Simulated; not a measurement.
# AlTlCl4: from a guess to a relaxed structure, part 3 of 4

Aim: relax a trial structure of AlTlCl4 and see where it ends.

DFT PBE, scalar-relativistic, plane waves, PAW.

## Step 4: Another rough relaxation

The end of the coarse run is made exact in the group found at a tolerance of 0.06 Å and reduced to its primitive cell.

The input, input.yaml:

```yaml
crystal:
  lattice:
    - [4.8170924993, -4.8902105275, 0.0]
    - [4.8170924993, 4.8902105275, 0.0]
    - [0.0, 0.0, 3.6981171593]
  atoms:
    - { symbol: Al, position: [0.0, 0.0, 0.0] }
    - { symbol: Tl, position: [0.5, 0.5, 0.5] }
    - { symbol: Cl, position: [0.7663383957, 0.7663383957, 0.0] }
    - { symbol: Cl, position: [0.2336616043, 0.2336616043, 0.0] }
    - { symbol: Cl, position: [0.164351236, 0.835648764, 0.5] }
    - { symbol: Cl, position: [0.835648764, 0.164351236, 0.5] }
basis:
  ecutwfc: 420
kpoints:
  mp_grid: { grid: [4, 4, 6] }
hamiltonian:
  xc: pbe
scf:
  occupations: { method: gaussian, width: 0.1 }
  lower_state_search: "off"
output:
  forces: true
  stress: true
  eigenvalues: true
relax:
  adjacent_minimum: "off"
  f_tol: 0.04
  max_steps: 70
  cell: { stress_tol: 0.4 }
```

Started as:

```console
$ dft run input.yaml --threads 1 --pin off --max-ram 2560MiB --backend cpu --events-out ev --progress --plain --runs-dir out
```

What it wrote:

```text
Warning: RAYON_NUM_THREADS=1 ignored (pool sized by the plan → 1); use --threads N
Engine: dft, x86_64-unknown-linux-gnu
Pseudopotentials: kind: paw
Pseudopotential: Al, paw, valence charge 3, recommended cutoff 420 eV (normal), Al.paw
Pseudopotential: Tl, paw, valence charge 13, recommended cutoff 420 eV (normal), Tl.paw
Pseudopotential: Cl, paw, valence charge 7, recommended cutoff 420 eV (normal), Cl.paw
Functional definition: PBE
  parameter kappa = 0.804
  parameter beta = 0.06672455060314922
  exchange = pbe_x(kappa = kappa, mu = beta*pi^2/3)
  correlation = pbe_c(beta = beta)
Crystal: 6 atoms, lattice volume = 174.230 Å³
Basis set: ecut = 420 eV, 3393 PW (Γ), exchange–correlation on 96×96×50 points (8 copies of the dense FFT grid, shifted against one another)
Bands: 28, of which v1, the nominal top of the filled ones, is band 22 counted from 1 (21 counted from 0)
Symmetry: 8 space group operations
Space group: Cmmm (ITA 65), of the structure as read, at distance tolerance 5.6e-5 Å
k-points: 28 of 96
Non-local potential: Al, projectors of the file, l = 0: 2, l = 1: 2, l = 2: 1
Non-local potential: Tl, projectors of the file, l = 0: 2, l = 1: 2, l = 2: 2, l = 3: 1
Non-local potential: Cl, projectors of the file, l = 0: 2, l = 1: 2, l = 2: 2
PAW form: soft (Blöchl's): semilocal exchange-correlation on the pseudo side does not see the compensation charge
PAW one-centre angular grid: Al, 110 points (default); XC on 64 Gauss nodes
PAW one-centre angular grid: Tl, 590 points (default); XC on 64 Gauss nodes
PAW one-centre angular grid: Cl, 110 points (default); XC on 64 Gauss nodes
Initial density: superposition of atomic densities (neutral atoms: chi_scale 0, normalization atom), corrected by the library's trained network
Initial wavefunctions: pseudopotential atomic-orbital guess
Functional: x = pbe(κ = 0.804, μ = 0.2195149727645171), c = pbe(β = 0.06672455060314922)
SCF iter   1: F=—  HF=-16307.312937 eV  |F-HF|=—  |Δ(HF+E_count)|=         —  Δρ=1.59e-3  dr2=1.64e-2  ethr=1.77e-3  ⟨swp⟩=7.5  Hψ=3915  notcnv=0
preconditioner: auto → Resta (q_TF=auto, 2.169 Å⁻¹)  ε∞=3.5  [insulator: Δε(μ)=2.257 eV  Ē_g=11.800 eV  σ=0.100 eV  W_gap=1.00  n_scr=38 (ndim 8)  ℏωp=18.7 eV  f_vac=0.142  D(μ)=0.00/eV (n_scr^D=0)  ε∞_Penn≈3.5]
SCF iter   2: F=—  HF=-16307.309559 eV  |F-HF|=—  |Δ(HF+E_count)|=   3.38e-3  Δρ=6.44e-4  dr2=2.99e-3  ethr=3.73e-5  ⟨swp⟩=2.2  Hψ=1532  notcnv=0  defer=1
SCF iter   3: F=—  HF=-16307.308945 eV  |F-HF|=—  |Δ(HF+E_count)|=   6.14e-4  Δρ=2.46e-4  dr2=1.79e-4  ethr=6.78e-6  ⟨swp⟩=2.0  Hψ=1046  notcnv=0  defer=1
SCF iter   4: F=—  HF=-16307.308961 eV  |F-HF|=—  |Δ(HF+E_count)|=   1.57e-5  Δρ=1.08e-4  dr2=4.24e-5  ethr=4.06e-7  ⟨swp⟩=2.0  Hψ=1089  notcnv=0  defer=1
SCF iter   5: F=—  HF=-16307.309054 eV  |F-HF|=—  |Δ(HF+E_count)|=   9.36e-5  Δρ=2.67e-5  dr2=1.46e-6  ethr=9.64e-8  ⟨swp⟩=2.1  Hψ=1073  notcnv=0  defer=1
SCF iter   6: F=—  HF=-16307.309056 eV  |F-HF|=—  |Δ(HF+E_count)|=   1.85e-6  Δρ=6.32e-6  dr2=1.25e-7  ethr=3.31e-9  ⟨swp⟩=2.0  Hψ=1162  notcnv=0  defer=1
SCF iter   7: F=-16307.309056 eV  HF=-16307.309056 eV  |F-HF|=2.92e-9  |Δ(HF+E_count)|=   8.30e-8  Δρ=1.62e-6  dr2=5.95e-9  ethr=2.27e-10  ⟨swp⟩=9.3  Hψ=3584  notcnv=0
SCF 1 converged in 7 iterations: F = -16307.309056 eV  dr2 = 5.95e-9
relax step   1: F+E_penalty+E_count = -16307.30905633 eV  Δ(F+E_penalty+E_count) = +0.000e0 eV  max|allowed force component| = 2.525e-2 eV/Å  Δτ_max = 0.0000 Å  P = -0.125 GPa  Ω = 174.230 Å³  (7 SCF iters, dr2 threshold 1.00e-7 eV, accepted)
Initial density: handed on by an earlier stage of this run
Initial wavefunctions: pseudopotential atomic-orbital guess (no wavefunctions were taken with the density)
iter 1 solved again at ethr=6.00e-7 eV; its pass at ethr=3.10e-3 eV (dr2=2.64e-4 eV) is discarded
SCF iter   1: F=—  HF=-16307.308974 eV  |F-HF|=—  |Δ(HF+E_count)|=         —  Δρ=2.05e-6  dr2=9.68e-9  ethr=6.00e-7  ⟨swp⟩=3.0  Hψ=6021  notcnv=0
eigensolver tolerance schedule: the retry pair's looser diagonalisation over-reported the residual by 27268.54 of it (diagonalisation noise at an unbounded share of the residual, at the tolerance the schedule requests for it); recorded, not acted on — ethr = c·dr2/N_el stays at c = 1.0e-1
preconditioner: auto → Resta (q_TF=auto, 2.169 Å⁻¹)  ε∞=3.5  [insulator: Δε(μ)=2.222 eV  Ē_g=11.806 eV  σ=0.100 eV  W_gap=1.00  n_scr=38 (ndim 8)  ℏωp=18.7 eV  f_vac=0.144  D(μ)=0.00/eV (n_scr^D=0)  ε∞_Penn≈3.5]
SCF iter   2: F=—  HF=-16307.309056 eV  |F-HF|=—  |Δ(HF+E_count)|=   8.23e-5  Δρ=9.63e-7  dr2=1.90e-9  ethr=8.73e-12  ⟨swp⟩=5.6  Hψ=4480  notcnv=0
SCF iter   3: F=-16307.309056 eV  HF=-16307.309056 eV  |F-HF|=1.46e-9  |Δ(HF+E_count)|=   2.27e-9  Δρ=5.11e-7  dr2=5.87e-10  ethr=4.33e-12  ⟨swp⟩=2.5  Hψ=2641  notcnv=0
SCF 2 converged in 3 iterations: F = -16307.309056 eV  dr2 = 5.87e-10
relax step   2: F+E_penalty+E_count = -16307.30905633 eV  Δ(F+E_penalty+E_count) = -2.419e-9 eV  max|allowed force component| = 2.524e-2 eV/Å  Δτ_max = 0.0000 Å  P = -0.125 GPa  Ω = 174.230 Å³  stress off target by 3.43e-1 GPa  SCF on the basis re-selected at this cell (its energy is not comparable with the rows above)  (3 SCF iters)
basis re-selected at this cell: Δ(F+E_penalty+E_count) = -2.419e-9 eV, ΔP = -0.000 GPa vs the last step (what re-selecting the basis moved, of the pressure what is left beyond the Pulay correction that the steps carried, after the strain that the cell walked since its last selection, with what the two solves' SCF thresholds leave and, on support functions, any second-order correction that the steps lacked; it is no measure of the basis error at this ecutwfc). This SCF's stress stands 3.43e-1 GPa from its target on what of the cell is left free (relax.cell.stress_tol is 4.00e-1 GPa) and its largest allowed force component is 2.52e-2 eV/Å (relax.f_tol is 4.00e-2 eV/Å): within both
SCF converged after 3 iterations
Free energy (F): -16307.309056 eV
Harris-Foulkes:  -16307.309056 eV  (|F-HF|=1.46e-9)
Internal energy: -16307.309056 eV  (E = F + TS)
E sigma→0 (E₀):  -16307.309056 eV
Fermi energy:    2.860539 eV
--- Per-component energies (eV) ---
  E_band       = -182.611150
  E_kinetic    = 999.907337
  E_local      = -2409.260416  (includes V_loc(G=0)·N_el)
  E_nonlocal   = 440.510880
  E_hartree    = 852.527526
  E_xc         = -699.351862
  E_vxc        = -659.269646  (∫ρ·V_xc dr)
  E_paw        = -13265.752546  (= ΣΔE_a)
  E_vpaw       = -259.554630  (= ΣTr[D̂ρ^β])
  E_aug_tail   = 0.000390  (compensation charges beyond the density's cutoff)
  E_ewald      = -2225.890366
  E_smearing   = -0.000000  (= −TS)
  E_closure    = -0.000000  (closes the sum)
  Σ components = -16307.309056   (vs F -16307.309056, Δ=0.00e0)
--- Forces (eV/Å), atoms counted from 1 ---
  atom   1  Al    -0.00000000     0.00000000     0.00000000
  atom   2  Tl    -0.00000000    -0.00000000     0.00000000
  atom   3  Cl    -0.02524085    -0.00000000     0.00000000
  atom   4  Cl     0.02524085     0.00000000     0.00000000
  atom   5  Cl     0.00000000     0.01252129     0.00000000
  atom   6  Cl    -0.00000000    -0.01252129     0.00000000
  max |Σ_I F_I| component: 1.73e-18 eV/Å
--- Stress (GPa, compression-positive) ---
       -0.327413       0.000000       0.000000
        0.000000       0.295194      -0.000000
        0.000000      -0.000000      -0.343185
  P = ⅓ Tr σ = -0.1251 GPa (-1.251 kbar)
--- Band table (eV; the first three rows and the last of 28) ---
  k-point 0: bands = ["-12.7918", "-12.0069", "-11.6614", "-11.4158", "-8.0269", "-7.8015", "-7.7617", "-7.7437", "-7.7276", "-3.9338", "-1.7911", "-1.3620", "-0.8095", "-0.6414", "-0.4602", "-0.0030", "0.1652", "0.7984", "0.9726", "1.2311", "1.4547", "1.5952", "5.8608", "6.2715", "6.8591", "8.1597", "8.7274", "8.7673"]
  k-point 1: bands = ["-12.6773", "-11.9534", "-11.6243", "-11.4297", "-7.9539", "-7.8267", "-7.7828", "-7.7403", "-7.7316", "-3.7925", "-1.6248", "-1.5453", "-1.3314", "-0.7823", "-0.4834", "-0.1769", "0.2263", "0.2630", "1.0652", "1.3353", "1.3504", "1.4785", "6.3463", "6.6982", "7.1410", "7.6724", "8.8273", "9.0167"]
  k-point 2: bands = ["-12.3976", "-11.8417", "-11.5484", "-11.5046", "-7.8766", "-7.8214", "-7.8163", "-7.7333", "-7.7331", "-3.5905", "-2.1710", "-1.6298", "-1.4210", "-1.2277", "-0.5461", "-0.0704", "-0.0477", "0.0051", "1.1163", "1.1210", "1.1760", "1.2985", "5.5785", "6.9411", "7.1834", "7.6028", "9.5703", "10.1023"]
  k-point 27: bands = ["-12.1974", "-11.7881", "-11.5855", "-11.5177", "-7.9015", "-7.8383", "-7.7720", "-7.7293", "-7.7073", "-3.7211", "-2.5316", "-2.0732", "-1.1081", "-0.8883", "-0.6934", "-0.1095", "0.1316", "0.6125", "0.7908", "0.9547", "1.1153", "1.1991", "3.9700", "7.2303", "7.4282", "7.5521", "8.9420", "9.3978"]
--- Relaxed structure (1 steps of the walk, 1 accepted, 1 SCFs on fresh bases) ---
  F+E_penalty+E_count = -16307.30905633 eV   max|allowed force component| = 2.524e-2 eV/Å   (the final SCF, on the basis selected at the relaxed cell)
  cell:  # Å, volume = 174.2301 Å³
    - [4.8170924993, -4.8902105275, 0.0]
    - [4.8170924993, 4.8902105275, 0.0]
    - [0.0, 0.0, 3.6981171593]
  atoms:
    - { symbol: Al, position: [0.0, 0.0, 0.0] }
    - { symbol: Tl, position: [0.5, 0.5, 0.5] }
    - { symbol: Cl, position: [0.7663383957, 0.7663383957, 0.0] }
    - { symbol: Cl, position: [0.2336616043, 0.2336616043, 0.0] }
    - { symbol: Cl, position: [0.164351236, 0.835648764, 0.5] }
    - { symbol: Cl, position: [0.835648764, 0.164351236, 0.5] }
```

It took 36 s on 1 thread of Intel Xeon at 2.50GHz (Skylake/Cascade Lake), shared host; peak memory 0.48 GiB.

Step by step:

```csv
step,E - E(step 1) (eV/cell),largest force component (eV/Å),pressure (GPa),volume (Å³)
1,0.0000,0.0253,-0.13,174.23
2,0.0000,0.0252,-0.13,174.23
```

Step 1 is the start. Step 2 repeats the geometry before it on a plane-wave basis chosen anew for that cell, so its energy need not be comparable with the rows above.

Lengths and angles in the start's conventional setting:

|  | before | after | change |
| --- | --- | --- | --- |
| a (Å) | 9.634 | 9.634 | 0.0 % |
| b (Å) | 9.780 | 9.780 | 0.0 % |
| c (Å) | 3.698 | 3.698 | 0.0 % |
| volume (Å³/atom) | 29.04 | 29.04 | 0.0 % |
| shortest distance (Å) | 2.251 | 2.251 | 0.0 % |
| space group (0.01 Å) | Cmmm | Cmmm | same |

The run keeps the 8 symmetry operations of the start, so it could not have lowered the symmetry.

(Part 3 of 4 ends here.)
